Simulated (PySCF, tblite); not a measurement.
**C5H8BF3O: geometry, infrared bands and NMR shifts**

What infrared bands and NMR shifts should C5H8BF3O (`BCOC/C=C\C(F)(F)F`) show?

The runs use tblite 0.8.0 and PySCF 2.14.0, with density-fitted response routines of our own; the level of theory stands in each step. All values are computed, except where a source is named. Atoms are numbered from 0 throughout.

**1. Starting geometry**

18 atoms, charge 0, multiplicity 1; geometry from: force field or distance geometry start.

Bonds of the start (Å): B0–C1 1.61, C1–O2 1.38, O2–C3 1.39, C3–C4 1.44, C4–C5 1.33, C5–C6 1.48, C6–F7 1.40, C6–F8 1.37, C6–F9 1.39, B0–H10 1.19, B0–H11 1.19, C1–H12 1.09, C1–H13 1.14, C3–H14 1.11, C3–H15 1.12, C4–H16 1.10, C5–H17 1.10.

**2. Geometry optimisation with GFN2-xTB**

Job settings and geometry (Å):

```
{"job": {"kind": "relax", "xc": "GFN2-xTB", "basis": "xTB"}, "charge": 0, "multiplicity": 1}
B      2.787800    -0.272300    -0.317800
C      1.861200     0.970200     0.123000
O      0.832600     0.423100     0.862000
C      0.086400    -0.466600     0.097600
C     -0.485600     0.192200    -1.051200
C     -1.809300     0.211200    -1.199300
C     -2.707000    -0.421800    -0.208600
F     -2.622100     0.252000     1.011900
F     -2.562200    -1.781500    -0.102900
F     -4.002800    -0.197300    -0.671000
H      2.745400    -1.316600     0.261000
H      3.855300     0.023500    -0.739900
H      1.509800     1.550400    -0.729700
H      2.519500     1.607600     0.798800
H     -0.641700    -0.914800     0.801400
H      0.785300    -1.258000    -0.287000
H      0.082100     0.693900    -1.847900
H     -2.243300     0.710800    -2.076800
```

Run with:

```
$ OMP_NUM_THREADS=1 python probes_run.py task.json out
```

The driver reads the jobs from task.json and runs them one after another.

Standard output:

```text
step      E/eV     max force
  0    -930.52505    2.589
  1    -930.91165    1.701
  2    -931.07825    1.432
  3    -931.18863    1.013
  4    -931.26976    0.562
  5    -931.31395    0.548
  6    -931.35415    0.529
  7    -931.39149    0.482
  8    -931.42071    0.443
  9    -931.44356    0.355
 10    -931.46354    0.349
 11    -931.48244    0.384
 12    -931.49808    0.292
 13    -931.50882    0.238
 14    -931.51716    0.210
 15    -931.52573    0.276
 16    -931.53412    0.231
 17    -931.54127    0.184
 18    -931.54697    0.180
 19    -931.55166    0.169
 20    -931.55577    0.151
 21    -931.55947    0.143
 22    -931.56290    0.166
 23    -931.56608    0.133
 24    -931.56848    0.128
 25    -931.56985    0.077
 26    -931.57059    0.078
 27    -931.57114    0.057
 28    -931.57169    0.058
 29    -931.57221    0.063
 30    -931.57270    0.058
 31    -931.57319    0.063
 32    -931.57369    0.054
 33    -931.57418    0.049
 34    -931.57465    0.048
 35    -931.57506    0.050
 36    -931.57538    0.048
 37    -931.57561    0.030
 38    -931.57582    0.034
 39    -931.57609    0.053
 40    -931.57648    0.060
 41    -931.57694    0.055
 42    -931.57738    0.047
 43    -931.57774    0.057
 44    -931.57808    0.060
 45    -931.57845    0.050
 46    -931.57884    0.052
 47    -931.57922    0.050
 48    -931.57955    0.042
 49    -931.57986    0.038
 50    -931.58014    0.042
 51    -931.58040    0.041
 52    -931.58063    0.039
 53    -931.58082    0.038
 54    -931.58100    0.033
 55    -931.58118    0.035
 56    -931.58141    0.036
 57    -931.58168    0.040
 58    -931.58194    0.036
 59    -931.58213    0.030
 60    -931.58228    0.029
 61    -931.58243    0.030
 62    -931.58260    0.035
 63    -931.58278    0.030
 64    -931.58299    0.037
 65    -931.58324    0.042
 66    -931.58354    0.042
 67    -931.58385    0.038
 68    -931.58413    0.037
 69    -931.58444    0.049
 70    -931.58484    0.048
 71    -931.58535    0.058
 72    -931.58590    0.070
 73    -931.58642    0.063
 74    -931.58695    0.065
 75    -931.58758    0.068
 76    -931.58833    0.073
 77    -931.58916    0.095
 78    -931.59031    0.094
 79    -931.59228    0.105
 80    -931.59445    0.143
 81    -931.59727    0.150
 82    -931.59943    0.163
 83    -931.59599    0.331
 84    -931.60228    0.094
 85    -931.60312    0.081
 86    -931.60480    0.104
 87    -931.60551    0.065
 88    -931.60673    0.059
 89    -931.60774    0.068
 90    -931.60860    0.059
 91    -931.60914    0.054
 92    -931.60964    0.057
 93    -931.61015    0.062
 94    -931.61086    0.086
 95    -931.61187    0.078
 96    -931.61329    0.091
 97    -931.61550    0.119
 98    -931.61725    0.106
 99    -931.61827    0.156
100    -931.62093    0.100
101    -931.62213    0.079
102    -931.62377    0.107
103    -931.62493    0.093
104    -931.62609    0.094
105    -931.62880    0.088
106    -931.62982    0.175
107    -931.63117    0.109
108    -931.63344    0.112
109    -931.63511    0.139
110    -931.63690    0.192
111    -931.63903    0.210
112    -931.64186    0.118
113    -931.64412    0.193
114    -931.64726    0.121
115    -931.65106    0.132
116    -931.65325    0.118
117    -931.65539    0.118
118    -931.65667    0.091
119    -931.65802    0.081
120    -931.65913    0.072
121    -931.65993    0.072
122    -931.66066    0.053
123    -931.66144    0.067
124    -931.66210    0.081
125    -931.66282    0.073
126    -931.66366    0.061
127    -931.66424    0.070
128    -931.66495    0.085
129    -931.66581    0.077
130    -931.66738    0.082
131    -931.66837    0.072
132    -931.66980    0.068
133    -931.67036    0.074
134    -931.67060    0.072
135    -931.67110    0.060
136    -931.67149    0.047
137    -931.67227    0.053
138    -931.67353    0.062
139    -931.67454    0.069
140    -931.67541    0.060
141    -931.67584    0.067
142    -931.67629    0.082
143    -931.67686    0.050
144    -931.67754    0.053
145    -931.67787    0.056
146    -931.67819    0.044
147    -931.67855    0.038
148    -931.67880    0.036
149    -931.67905    0.042
150    -931.67932    0.043
151    -931.67971    0.039
152    -931.68011    0.035
153    -931.68042    0.031
154    -931.68063    0.028
155    -931.68077    0.021
156    -931.68089    0.024
157    -931.68097    0.027
158    -931.68105    0.022
159    -931.68114    0.024
160    -931.68125    0.017
161    -931.68133    0.020
162    -931.68140    0.022
163    -931.68146    0.019
164    -931.68153    0.020
165    -931.68162    0.026
166    -931.68173    0.031
167    -931.68188    0.030
168    -931.68208    0.033
169    -931.68232    0.040
170    -931.68255    0.035
171    -931.68270    0.022
172    -931.68276    0.018
173    -931.68280    0.016
174    -931.68283    0.014
175    -931.68286    0.011
176    -931.68288    0.009
```

The steps of the relaxation: (not every step is listed)

| step | energy from step 0 (eV) | largest force (eV/Å) |
| --- | --- | --- |
| 0 | 0.0000 | 2.5888 |
| 1 | -0.3866 | 1.7006 |
| 2 | -0.5532 | 1.4324 |
| 3 | -0.6636 | 1.0127 |
| 4 | -0.7447 | 0.5623 |
| 5 | -0.7889 | 0.5479 |
| 6 | -0.8291 | 0.5292 |
| 7 | -0.8664 | 0.4819 |
| 8 | -0.8957 | 0.4426 |
| 24 | -1.0434 | 0.1282 |
| 40 | -1.0514 | 0.0599 |
| 56 | -1.0564 | 0.0365 |
| 72 | -1.0609 | 0.0704 |
| 88 | -1.0817 | 0.0590 |
| 104 | -1.1010 | 0.0936 |
| 120 | -1.1341 | 0.0718 |
| 136 | -1.1464 | 0.0467 |
| 152 | -1.1551 | 0.0349 |
| 168 | -1.1570 | 0.0330 |
| 171 | -1.1576 | 0.0221 |
| 172 | -1.1577 | 0.0184 |
| 173 | -1.1578 | 0.0158 |
| 174 | -1.1578 | 0.0137 |
| 175 | -1.1578 | 0.0108 |
| 176 | -1.1578 | 0.0090 |

Close pairs (by a distance rule), those that changed most:

| bond | before (Å) | after (Å) | change (Å) |
| --- | --- | --- | --- |
| C3–C4 | 1.443 | 1.502 | +0.059 |
| C6–F9 | 1.394 | 1.339 | -0.055 |
| C1–O2 | 1.380 | 1.431 | +0.052 |
| C6–F7 | 1.397 | 1.346 | -0.050 |
| C1–H13 | 1.139 | 1.097 | -0.041 |
| B0–C1 | 1.611 | 1.573 | -0.039 |
| B0–H10 | 1.195 | 1.166 | -0.029 |
| C3–H15 | 1.124 | 1.098 | -0.026 |

The next job starts from the end point, and lists it.

**3. Infrared spectrum with GFN2-xTB**

Job settings and geometry (Å):

```
{"job": {"kind": "ir", "xc": "GFN2-xTB", "basis": "xTB"}, "charge": 0, "multiplicity": 1}
B      2.626577    -0.845288    -0.167142
C      2.087336     0.628165    -0.272730
O      1.191145     1.084612     0.745536
C     -0.073267     0.483253     0.683633
C     -0.929967     1.066862    -0.403026
C     -1.913393     0.451283    -1.043731
C     -2.288349    -0.973691    -0.783380
F     -2.556763    -1.226335     0.511544
F     -1.313578    -1.841185    -1.130434
F     -3.375854    -1.339139    -1.474227
H      2.376222    -1.519956     0.750202
H      3.325452    -1.228888    -1.018464
H      1.644426     0.833018    -1.261337
H      2.945679     1.307543    -0.194800
H     -0.553869     0.698589     1.646011
H      0.017572    -0.605399     0.577631
H     -0.705592     2.097284    -0.643252
H     -2.512536     0.935590    -1.798450
```

Standard output:

```text
mode    cm-1     km/mol
  1      20.1      1.99
  2      41.8      0.16
  3      67.6      0.73
  4     117.4      0.04
  5     135.1      4.86
  6     213.8      1.65
  7     233.2      1.98
  8     274.3      3.45
  9     288.6      0.79
 10     374.1     10.69
 11     418.5      7.97
 12     430.0      6.38
 13     466.3     14.39
 14     512.5     10.56
 15     545.9     19.71
 16     584.2      9.49
 17     678.2      5.78
 18     728.3     14.86
 19     782.4     20.62
 20     807.2      8.55
 21     860.1    190.39
 22     910.2      5.87
 23     924.2      8.11
 24     958.3     20.80
 25    1001.6     34.63
 26    1010.3     56.84
 27    1032.8    340.79
 28    1082.7    206.24
 29    1108.5     90.79
 30    1162.1    128.79
 31    1177.1     31.43
 32    1179.1     42.73
 33    1209.5     29.82
 34    1252.6     12.74
 35    1294.5      2.13
 36    1305.4     19.10
 37    1345.2     25.45
 38    1410.4     26.15
 39    1416.3      3.88
 40    1702.4     31.46
 41    2667.4     61.73
 42    2711.6    103.38
 43    2835.1     47.85
 44    2904.1     20.79
 45    2919.9     13.56
 46    2924.2     17.89
 47    3074.6      6.71
 48    3105.5      3.23
```

The strongest bands and the atoms that carry them (share of the mass-weighted mode):

| cm⁻¹ | km/mol | atoms |
| --- | --- | --- |
| 860 | 190.4 | H10 28 %, B0 25 %, H11 21 %, C1 12 % |
| 1010 | 56.8 | C3 19 %, C6 14 %, H15 11 %, C4 11 % |
| 1033 | 340.8 | C6 71 %, F8 11 % |
| 1083 | 206.2 | C6 46 %, C3 12 %, F9 12 %, C4 11 % |
| 1108 | 90.8 | O2 38 %, C3 28 %, C1 16 % |
| 1162 | 128.8 | C6 44 %, H16 26 % |
| 2667 | 61.7 | H11 52 %, H10 44 % |
| 2712 | 103.4 | H10 48 %, H11 41 %, B0 12 % |

**4. NMR shieldings: PBE0/pcSseg-1**

Same as in step 3 but for these lines:

```diff
@@ -1,2 +1,2 @@
-{"job": {"kind": "ir", "xc": "GFN2-xTB", "basis": "xTB"}, "charge": 0, "multiplicity": 1}
+{"job": {"kind": "nmr", "xc": "PBE0", "basis": "pcSseg-1"}, "charge": 0, "multiplicity": 1}
 B      2.626577    -0.845288    -0.167142
```

With the program's defaults for keys left out, this is: GIAO PBE0/pcSseg-1 NMR shielding, non-relativistic, gas phase.

Standard output:

```text
coarse grid: 15824 points
cycle   1  E = -593.9371645717  dE =  1.386e+00  |g| = 9.979e-01  |ddm| = 3.671e+00
cycle   2  E = -593.7609624354  dE =  1.762e-01  |g| = 1.480e+00  |ddm| = 1.752e+00
cycle   3  E = -594.1075878556  dE = -3.466e-01  |g| = 1.048e-01  |ddm| = 1.182e+00
cycle   4  E = -594.1092065735  dE = -1.619e-03  |g| = 6.214e-02  |ddm| = 1.272e-01
cycle   5  E = -594.1100563534  dE = -8.498e-04  |g| = 1.636e-02  |ddm| = 5.963e-02
cycle   6  E = -594.1101168505  dE = -6.050e-05  |g| = 4.408e-03  |ddm| = 1.579e-02
cycle   7  E = -594.1101210911  dE = -4.241e-06  |g| = 1.265e-03  |ddm| = 4.103e-03
final grid: 156248 points
cycle   8  E = -594.1995422322  dE = -5.989e-05  |g| = 1.249e-02  |ddm| = 3.349e-02
cycle   9  E = -594.1995113344  dE =  3.090e-05  |g| = 1.844e-02  |ddm| = 2.175e-02
cycle  10  E = -594.1995718917  dE = -6.056e-05  |g| = 1.314e-03  |ddm| = 1.401e-02
cycle  11  E = -594.1995722754  dE = -3.838e-07  |g| = 3.113e-04  |ddm| = 1.709e-03
cycle  12  E = -594.1995722921  dE = -1.669e-08  |g| = 1.205e-04  |ddm| = 2.970e-04
cycle  13  E = -594.1995722943  dE = -2.159e-09  |g| = 3.854e-05  |ddm| = 8.881e-05
cycle  14  E = -594.1995722946  dE = -3.042e-10  |g| = 1.092e-05  |ddm| = 3.490e-05
converged SCF energy = -594.1995722946

GIAO shielding tensors (ppm)
atom      isotropic    diamagn.    paramagn.     s11        s22        s33       span
  0 B        6.564     192.900    -186.336    -80.332    -29.939    129.962    210.293
  1 C      105.847     247.634    -141.787     75.884     95.965    145.693     69.809
  2 O      299.023     396.019     -96.996    265.751    301.179    330.140     64.389
  3 C      114.069     248.295    -134.226     91.842     95.058    155.307     63.466
  4 C       28.337     257.666    -229.329    -86.268     26.937    144.343    230.612
  5 C       57.489     256.399    -198.910    -46.533     81.434    137.564    184.097
  6 C       54.756     241.803    -187.047     48.727     53.616     61.926     13.199
  7 F      236.949     476.931    -239.981    157.350    229.718    323.779    166.429
  8 F      246.863     478.795    -231.932    175.548    222.762    342.278    166.731
  9 F      251.026     468.320    -217.294    180.299    228.071    344.710    164.411
 10 H       23.141      29.840      -6.699     13.203     26.591     29.630     16.428
 11 H       23.662      29.329      -5.666     15.276     26.652     29.059     13.783
 12 H       27.165      30.875      -3.710     22.772     25.469     33.253     10.481
 13 H       27.398      27.913      -0.516     22.468     26.284     33.441     10.973
 14 H       26.826      30.408      -3.582     21.900     27.665     30.914      9.015
 15 H       26.973      34.045      -7.073     21.401     26.731     32.786     11.385
 16 H       24.968      31.829      -6.861     22.318     24.761     27.823      5.505
 17 H       25.700      29.397      -3.697     23.356     25.418     28.326      4.971
```

Run time: 86 s. Hardware: 1 thread of Arm Neoverse N1, shared host; peak memory 0.94 GiB.

The references, computed at this level on geometries of the same kind, shield at (ppm): 1H TMS 31.72, 13C TMS 186.9, 19F CFCl3 170.9, 17O H2O 336.1, 11B BF3·OEt2 100.1. Their shielding less the atom's gives the shift. The references are single molecules in the gas phase, so shifts against H2O, NH3, PH3, H3PO4 or CFCl3 are not on the usual liquid scales and can be off by tens of ppm. Atoms listed in one row are averaged.

| atoms | environment | σ (ppm) | δ (ppm) | δ scaled to CDCl3 |
| --- | --- | --- | --- | --- |
| C4 | alkene CH | 28.3 | 158.6 | 152.9 |
| C6 | CF3 carbon | 54.8 | 132.2 | 127.1 |
| C5 | alkene CH | 57.5 | 129.4 | 124.4 |
| C1 | sp3 CH2 bonded to B and O | 105.8 | 81.1 | 77.2 |
| C3 | allylic sp3 CH2 bonded to O | 114.1 | 72.9 | 69.2 |
| H10, H11 | hydrogen on a boron bonded to C | 23.40 | 8.32 | – |
| H16 | hydrogen on an alkene CH | 24.97 | 6.75 | 6.47 |
| H17 | hydrogen on an alkene CH | 25.70 | 6.02 | 5.78 |
| H14, H15 | hydrogen on an allylic sp3 CH2 bonded to O | 26.90 | 4.82 | 4.65 |
| H12, H13 | hydrogen on an sp3 CH2 bonded to B and O | 27.28 | 4.44 | 4.29 |
| B0 | boron bonded to C, 2 H | 6.6 | 93.5 | – |
| O2 | ether oxygen | 299.0 | 37.1 | – |
| F7, F8, F9 | fluorine of a CF3 group | 244.9 | -74.0 | – |

The scaled column applies a straight-line fit of computed shieldings to shifts measured in CDCl3, and one for carbons that bear F (root-mean-square error 0.16 ppm for H, 1.9 ppm for C).

The run also stored atomic charges by several schemes (e):

| atoms | Mulliken | IAO | Hirshfeld | ESP fit |
| --- | --- | --- | --- | --- |
| B0 | 0.15 | 0.06 | 0.17 | 0.43 |
| C1 | -0.14 | -0.21 | -0.07 | -0.08 |
| O2 | -0.52 | -0.40 | -0.15 | -0.41 |
| C3 | 0.12 | -0.06 | 0.00 | 0.10 |
| C4 | -0.19 | -0.12 | -0.02 | -0.06 |
| C5 | -0.21 | -0.23 | -0.09 | -0.42 |
| C6 | 0.81 | 0.80 | 0.26 | 0.72 |
| F7, F8, F9 | -0.27 | -0.28 | -0.10 | -0.22 |

Mayer bond orders: B0–C1 1.02, C1–O2 0.88, O2–C3 0.94, C3–C4 1.03, C4–C5 1.86, C5–C6 1.03, C6–F7 0.98, C6–F8 0.98, C6–F9 0.99.

The fields below are evaluated on a grid from the run's orbitals.

Frontier orbitals at PBE0/pcSseg-1, with the share of their density that lies nearest to each atom:

| orbital | energy (eV) | lies on |
| --- | --- | --- |
| HOMO | -7.56 | O2 59 %; B0 8 %; C1 7 % |
| LUMO | -1.68 | B0 50 %; H10, H11 about 14 % each; H13 6 % |

ELF in a plane through or near 8 of the atoms.

Ten even steps from ' ' (0.00) to '@' (1.00):
```
                                                        
                                                        
                                                        
                                  ..                    
            ........          ..==**++..                
          --======--::        ==##%%##..  --==::        
        ::**####==--..      ..**%%**##::::##%%**..      
        ..++##::**  ..        ==####**--####%%##..      
          ::--  ++::**..        ..==..::####%%##::      
            ::##@@@@##..        ..##@@%%--::++==        
          ..==##++::==::  ..--==**==++##::              
        ::@@@@@@%%..++..  ::++--**==::**++..            
        ==@@@@@@@@==--..  ..++::::##**##**::            
        ::@@@@@@##......  --@@@@##----==--..            
          ..++==          ##@@@@@@..                    
                          ##@@@@@@..                    
                          ..++**==                      
                                                        
                                                        
                                                        
```
The map spans 12.4 Å across and 9.5 Å up, centred on the molecule. Atoms in the plane (x, y in Å): B0 (-2.5, 1.1), C1 (-2.1, -0.5), C4 (0.9, -1.1), C5 (2.0, -0.6), C6 (2.4, 0.8), F8 (1.6, 1.8), H13 (-3.0, -1.1), H16 (0.6, -2.1).

On the surface of density 0.002 e/bohr³ the electrostatic potential runs from -1.27 V near O2 to 1.69 V near B0.

**5. What came out**

| quantity | value |
| --- | --- |
| strongest single infrared mode (GFN2-xTB) | 1033 cm⁻¹, 341 km/mol |
| zero-point energy (GFN2-xTB) | 77.5 kcal/mol |
| 13C shifts against TMS (PBE0/pcSseg-1) | 158.6, 132.2, 129.4, 81.1, 72.9 ppm |
| 1H shifts against TMS (PBE0/pcSseg-1, means over atoms taken as alike) | 8.32, 6.75, 6.02, 4.82, 4.44 ppm |
| 11B shifts against BF3·OEt2 (PBE0/pcSseg-1) | 93.5 ppm |
| 17O shifts against H2O (PBE0/pcSseg-1) | 37.1 ppm |
| 19F shifts against CFCl3 (PBE0/pcSseg-1, means over atoms taken as alike) | -74.0 ppm |
| surface potential, least and greatest | -1.27 V and 1.69 V |

What this shows: The optimisation took 176 steps and gained 1.158 eV; among the close pairs (by a distance rule), C3–C4 changed most, from 1.443 to 1.502 Å. No mode is imaginary among the 48: a minimum at this level. The strongest single mode, at 1033 cm⁻¹, moves mainly C6. GFN2-xTB is a fitted tight-binding method: band positions and strengths are rough. Its intensities can rank the bands wrongly. At PBE0/pcSseg-1: The largest span, 231 ppm, is at C4, where the paramagnetic term is -229 ppm. At PBE0/pcSseg-1, counted by nearest atom on the grid, the HOMO lies on O2 59 %; B0 8 %, the LUMO on B0 50 %; H10, H11 about 14 % each.
